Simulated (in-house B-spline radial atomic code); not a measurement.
# Fl⁵⁵⁺: binding energies from hole states

How much more does a second hole in Fl⁵⁵⁺ cost because of the first?

Program: in-house B-spline radial atomic code version 1. Level of theory: Dirac-Hartree-Fock, average of configuration, Fermi nucleus, basis-set limit. These are calculated values, not measurements, unless marked.

## (1) The atom as given

* element: flerovium (Z = 114)
* charge: +55
* electrons: 59
* configuration: [Kr] 4d10 4f13
* Hamiltonian: Dirac-Coulomb
* nucleus: Fermi, rms radius 6.104 fm

Outer shells as boxes (Hund's rule):

[Kr] 4d10 4f13
```
[Kr] core
4d [↑↓][↑↓][↑↓][↑↓][↑↓]
4f [↑↓][↑↓][↑↓][↑↓][↑↓][↑↓][↑ ]
```

The boxes draw the filling by Hund's rule, which heavy ions in jj coupling don't follow; these runs average over all states of the configuration.

The configuration is taken from the isoelectronic series, and need not be the lowest at this charge.

Settings of the run:

```ini
Z = 114
electrons = 59.0
configuration = [Kr] 4d10 4f13
hamiltonian = dirac
method = hf
spin_polarised = False
nucleus = fermi
rms_radius = 6.103572572549927
mass_number = 290
atomic_mass = 290.191875
speed_of_light = 137.035999084
```

This reference run was done before. Its total energy is -47765.521326 hartree, and its levels are (the highest eight at most):

```csv
orbital,occupation,energy (eV),<r> (bohr)
3d5/2,6,-8940.43,0.1080
4s1/2,2,-5573.80,0.2188
4p1/2,2,-5321.17,0.2137
4p3/2,4,-4430.05,0.2534
4d3/2,4,-4038.38,0.2432
4d5/2,6,-3892.77,0.2536
4f5/2,5.57143,-3395.15,0.2304
4f7/2,7.42857,-3351.19,0.2351
```

Single holes known from earlier runs (ΔSCF): 1s 204421.1 eV, 3s 13681.9 eV, 3p1/2 13166.4 eV, 3p3/2 10213.0 eV, 3d5/2 8920.90 eV, 4s 5569.19 eV, 4p1/2 5316.14 eV, 4f 3365.90 eV.

## (2) The 3s and 3d5/2 holes

In configurations, a minus sign after the shell means j = l − 1/2 and a plus sign j = l + 1/2; the count of electrons follows.

Changes to the settings of step 1:

```diff
@@ -1,4 +1,4 @@
 Z = 114
-electrons = 59.0
-configuration = [Kr] 4d10 4f13
+electrons = 57.0
+configuration = 1s2 2s2 2p6 3s1 3p6 3d-4 3d+5 4s2 4p6 4d10 4f13
 hamiltonian = dirac
```

The program writes no log. Results of the run, from its result record (rounded, main fields):

```text
{
  "status": "converged",
  "scf [iteration, energy, orbital gradient]": [
    [1, -46670.4043101, 12.6],
    [2, -46911.9243325, 3.34],
    [3, -46925.8773259, 1.24],
    [4, -46927.9052645, 0.456],
    [5, -46928.2160369, 0.122],
    [6, -46928.2379463, 0.00219],
    [7, -46928.2379537, 1.88e-05],
    [8, -46928.2379537, 7.08e-07]
  ],
  "energy [hartree]": {"total": -46928.2379537, "kinetic": 68966.2806508, "nuclear": -125656.498855, "coulomb": 10325.3036489, "exact_exchange": -563.32339882},
  "breit [hartree]": {"gaunt": 91.06193, "retardation": -8.974396, "frequency_dependence": -2.752663},
  "qed [hartree]": {"uehling": -34.73441, "wichmann_kroll": 2.218627},
  "recoil [hartree]": 0.04277172,
  "orbitals [hartree, bohr; first row names the columns]": [
    ["name", "occ", "eps", "<r>"],
    ["1s1/2", 2.0, -7536.0497, 0.0094834],
    ["2s1/2", 2.0, -1638.2235, 0.03883],
    ["2p1/2", 2.0, -1600.6255, 0.029931],
    ["2p3/2", 4.0, -1157.1632, 0.043603],
    ["3s1/2", 1.0, -517.46811, 0.10277],
    ["3p1/2", 2.0, -498.39147, 0.09453],
    ["3p3/2", 4.0, -387.90984, 0.11839],
    ["3d3/2", 4.0, -360.54713, 0.1006],
    ["3d5/2", 5.0, -341.95399, 0.10744],
    ["4s1/2", 2.0, -213.45975, 0.21627],
    ["4p1/2", 2.0, -204.5285, 0.21104],
    ["4p3/2", 4.0, -170.68278, 0.24983],
    ["4d3/2", 4.0, -156.67274, 0.23877],
    ["4d5/2", 6.0, -151.01079, 0.24853],
    ["4f5/2", 5.5714, -133.25603, 0.22433],
    ["4f7/2", 7.4286, -131.39388, 0.22924]
  ],
  "sum_r [bohr^k]": {"-1": 1103.301, "1": 9.288865, "2": 2.17164},
  "energy_minus_base [hartree]": 837.283372
}
```

It took 0.7 s on 1 thread, shared host.

energy_minus_base is the energy less that of the reference run.

## (3) The 3s and 4p1/2 holes

Changes to the settings of step 2:

```diff
@@ -2,3 +2,3 @@
 electrons = 57.0
-configuration = 1s2 2s2 2p6 3s1 3p6 3d-4 3d+5 4s2 4p6 4d10 4f13
+configuration = 1s2 2s2 2p6 3s1 3p6 3d10 4s2 4p-1 4p+4 4d10 4f13
 hamiltonian = dirac
```

Results of the run:

```text
{
  "status": "converged",
  "scf [iteration, energy, orbital gradient]": [
    [1, -46819.8214548, 12.2],
    [2, -47047.6319013, 3.24],
    [3, -47060.6740144, 1.2],
    [4, -47062.564215, 0.443],
    [5, -47062.8539826, 0.118],
    [6, -47062.8743351, 0.00228],
    [7, -47062.8743432, 1.68e-05],
    [8, -47062.8743432, 6.36e-07]
  ],
  "energy [hartree]": {"total": -47062.8743432, "kinetic": 68951.3166823, "nuclear": -125862.280123, "coulomb": 10415.7440372, "exact_exchange": -567.654939885},
  "breit [hartree]": {"gaunt": 91.11288, "retardation": -9.021005, "frequency_dependence": -2.786986},
  "qed [hartree]": {"uehling": -34.6585, "wichmann_kroll": 2.212936},
  "recoil [hartree]": 0.04277018,
  "orbitals [hartree, bohr; first row names the columns]": [
    ["name", "occ", "eps", "<r>"],
    ["1s1/2", 2.0, -7533.498, 0.0094827],
    ["2s1/2", 2.0, -1634.8723, 0.038832],
    ["2p1/2", 2.0, -1597.1128, 0.029933],
    ["2p3/2", 4.0, -1153.9416, 0.043619],
    ["3s1/2", 1.0, -515.2927, 0.10293],
    ["3p1/2", 2.0, -495.69901, 0.094799],
    ["3p3/2", 4.0, -386.2258, 0.11864],
    ["3d3/2", 4.0, -357.99811, 0.10091],
    ["3d5/2", 6.0, -339.67773, 0.10735],
    ["4s1/2", 2.0, -212.44946, 0.21691],
    ["4p1/2", 1.0, -203.90875, 0.21159],
    ["4p3/2", 4.0, -170.11806, 0.25059],
    ["4d3/2", 4.0, -155.75073, 0.23995],
    ["4d5/2", 6.0, -150.50703, 0.2498],
    ["4f5/2", 5.5714, -132.54021, 0.22572],
    ["4f7/2", 7.4286, -130.93188, 0.23032]
  ],
  "sum_r [bohr^k]": {"-1": 1105.104, "1": 9.220686, "2": 2.151422},
  "energy_minus_base [hartree]": 702.646983
}
```

Run time: 0.69 s. Hardware: 1 thread, shared host.

## (4) The 3p3/2 and 3p1/2 holes

Changes to the settings of step 3:

```diff
@@ -2,3 +2,3 @@
 electrons = 57.0
-configuration = 1s2 2s2 2p6 3s1 3p6 3d10 4s2 4p-1 4p+4 4d10 4f13
+configuration = 1s2 2s2 2p6 3s2 3p-1 3p+3 3d10 4s2 4p6 4d10 4f13
 hamiltonian = dirac
```

Results of the run:

```text
{
  "status": "converged",
  "scf [iteration, energy, orbital gradient]": [
    [1, -46641.7028186, 11.9],
    [2, -46883.3955796, 3.23],
    [3, -46897.4133407, 1.19],
    [4, -46899.45016, 0.437],
    [5, -46899.7623702, 0.117],
    [6, -46899.7843462, 0.00229],
    [7, -46899.7843546, 2.04e-05],
    [8, -46899.7843546, 5.94e-07]
  ],
  "energy [hartree]": {"total": -46899.7843546, "kinetic": 68887.4420712, "nuclear": -125542.309051, "coulomb": 10317.7496769, "exact_exchange": -562.667051607},
  "breit [hartree]": {"gaunt": 89.79171, "retardation": -8.864114, "frequency_dependence": -2.671793},
  "qed [hartree]": {"uehling": -35.15658, "wichmann_kroll": 2.238234},
  "recoil [hartree]": 0.04418825,
  "orbitals [hartree, bohr; first row names the columns]": [
    ["name", "occ", "eps", "<r>"],
    ["1s1/2", 2.0, -7539.0506, 0.0094812],
    ["2s1/2", 2.0, -1639.2171, 0.038789],
    ["2p1/2", 2.0, -1600.9601, 0.029943],
    ["2p3/2", 4.0, -1157.6072, 0.043623],
    ["3s1/2", 2.0, -516.07551, 0.10257],
    ["3p1/2", 1.0, -499.16528, 0.09477],
    ["3p3/2", 3.0, -388.60113, 0.11862],
    ["3d3/2", 4.0, -359.79566, 0.10064],
    ["3d5/2", 6.0, -341.68915, 0.10699],
    ["4s1/2", 2.0, -213.55786, 0.21638],
    ["4p1/2", 2.0, -204.33604, 0.21097],
    ["4p3/2", 4.0, -170.66664, 0.24957],
    ["4d3/2", 4.0, -156.61196, 0.23884],
    ["4d5/2", 6.0, -151.03725, 0.24892],
    ["4f5/2", 5.5714, -133.16658, 0.22456],
    ["4f7/2", 7.4286, -131.42858, 0.22916]
  ],
  "sum_r [bohr^k]": {"-1": 1102.316, "1": 9.286571, "2": 2.170761},
  "energy_minus_base [hartree]": 865.736971
}
```

Wall time 0.7 s (1 thread, shared host).

## (5) The 4s and 4f holes

Changes to the settings of step 4:

```diff
@@ -2,3 +2,3 @@
 electrons = 57.0
-configuration = 1s2 2s2 2p6 3s2 3p-1 3p+3 3d10 4s2 4p6 4d10 4f13
+configuration = 1s2 2s2 2p6 3s2 3p6 3d10 4s1 4p6 4d10 4f12
 hamiltonian = dirac
```

Results of the run:

```text
{
  "status": "converged",
  "scf [iteration, energy, orbital gradient]": [
    [1, -47215.2406384, 9.59],
    [2, -47420.775058, 2.2],
    [3, -47431.7331093, 0.835],
    [4, -47433.3397255, 0.318],
    [5, -47433.5913914, 0.076],
    [6, -47433.6081393, 0.00174],
    [7, -47433.6081449, 1.36e-05],
    [8, -47433.6081449, 4.84e-07]
  ],
  "energy [hartree]": {"total": -47433.6081449, "kinetic": 69754.1832099, "nuclear": -127155.905906, "coulomb": 10549.0200839, "exact_exchange": -580.90553258},
  "breit [hartree]": {"gaunt": 92.65476, "retardation": -9.185235, "frequency_dependence": -2.744948},
  "qed [hartree]": {"uehling": -35.15023, "wichmann_kroll": 2.242341},
  "recoil [hartree]": 0.04294859,
  "orbitals [hartree, bohr; first row names the columns]": [
    ["name", "occ", "eps", "<r>"],
    ["1s1/2", 2.0, -7525.788, 0.0094838],
    ["2s1/2", 2.0, -1629.9055, 0.038837],
    ["2p1/2", 2.0, -1591.4647, 0.029953],
    ["2p3/2", 4.0, -1148.9625, 0.043664],
    ["3s1/2", 2.0, -511.97167, 0.10304],
    ["3p1/2", 2.0, -493.31128, 0.094968],
    ["3p3/2", 4.0, -384.3165, 0.11892],
    ["3d3/2", 4.0, -355.21082, 0.10132],
    ["3d5/2", 6.0, -337.03228, 0.10776],
    ["4s1/2", 1.0, -212.17656, 0.21753],
    ["4p1/2", 2.0, -202.4894, 0.21253],
    ["4p3/2", 4.0, -169.26502, 0.25163],
    ["4d3/2", 4.0, -155.17276, 0.24095],
    ["4d5/2", 6.0, -149.69849, 0.25104],
    ["4f5/2", 5.1429, -131.90092, 0.22721],
    ["4f7/2", 6.8571, -130.23108, 0.23181]
  ],
  "sum_r [bohr^k]": {"-1": 1116.468, "1": 9.131966, "2": 2.122684},
  "energy_minus_base [hartree]": 331.913181
}
```

It took 0.67 s on 1 thread, shared host.

## (6) The 1s and 1s holes

Changes to the settings of step 5:

```diff
@@ -2,3 +2,3 @@
 electrons = 57.0
-configuration = 1s2 2s2 2p6 3s2 3p6 3d10 4s1 4p6 4d10 4f12
+configuration = 2s2 2p6 3s2 3p6 3d10 4s2 4p6 4d10 4f13
 hamiltonian = dirac
```

Results of the run:

```text
{
  "status": "converged",
  "scf [iteration, energy, orbital gradient]": [
    [1, -32355.2010285, 10.2],
    [2, -32624.1462459, 2.68],
    [3, -32641.3331218, 0.993],
    [4, -32643.7836841, 0.369],
    [5, -32644.1495456, 0.0957],
    [6, -32644.1767561, 0.00159],
    [7, -32644.1767607, 1.27e-05],
    [8, -32644.1767607, 5.45e-07]
  ],
  "energy [hartree]": {"total": -32644.1767607, "kinetic": 44403.3405255, "nuclear": -86266.1831507, "coulomb": 9697.88974979, "exact_exchange": -479.223885286},
  "breit [hartree]": {"gaunt": 32.62364, "retardation": -3.430506, "frequency_dependence": -0.2176025},
  "qed [hartree]": {"uehling": -9.704072, "wichmann_kroll": 0.6163214},
  "recoil [hartree]": 0.03983564,
  "orbitals [hartree, bohr; first row names the columns]": [
    ["name", "occ", "eps", "<r>"],
    ["2s1/2", 2.0, -1678.6764, 0.038215],
    ["2p1/2", 2.0, -1661.6832, 0.029097],
    ["2p3/2", 4.0, -1187.8063, 0.042861],
    ["3s1/2", 2.0, -526.27691, 0.10113],
    ["3p1/2", 2.0, -511.87774, 0.092508],
    ["3p3/2", 4.0, -395.07761, 0.11662],
    ["3d3/2", 4.0, -365.65455, 0.099084],
    ["3d5/2", 6.0, -345.9709, 0.10566],
    ["4s1/2", 2.0, -215.99027, 0.21413],
    ["4p1/2", 2.0, -207.87416, 0.20782],
    ["4p3/2", 4.0, -172.47697, 0.24735],
    ["4d3/2", 4.0, -157.83739, 0.23677],
    ["4d5/2", 6.0, -151.96859, 0.24718],
    ["4f5/2", 5.5714, -133.15122, 0.22402],
    ["4f7/2", 7.4286, -131.36617, 0.22879]
  ],
  "sum_r [bohr^k]": {"-1": 757.0197, "1": 9.401259, "2": 2.16625},
  "energy_minus_base [hartree]": 15121.3446
}
```

Run time: 0.64 s. Hardware: 1 thread, shared host.

## (7) What the holes cost

| two holes | ΔSCF (eV) | less the two single holes (eV) |
| --- | --- | --- |
| 3s and 3d5/2 | 22783.6 | 180.88 |
| 3s and 4p1/2 | 19120.0 | 121.99 |
| 3p3/2 and 3p1/2 | 23557.9 | 178.45 |
| 4s and 4f | 9031.82 | 96.73 |
| 1s and 1s | 411472.7 | 2630.64 |

What this shows: Two holes cost more than the sum of each, because the second electron leaves a more charged ion. The excess runs from 96.7 eV (4s and 4f) to 2630.6 eV (1s and 1s); it tends to be largest where both holes are compact. Values are for the free ion, measured from the vacuum level.
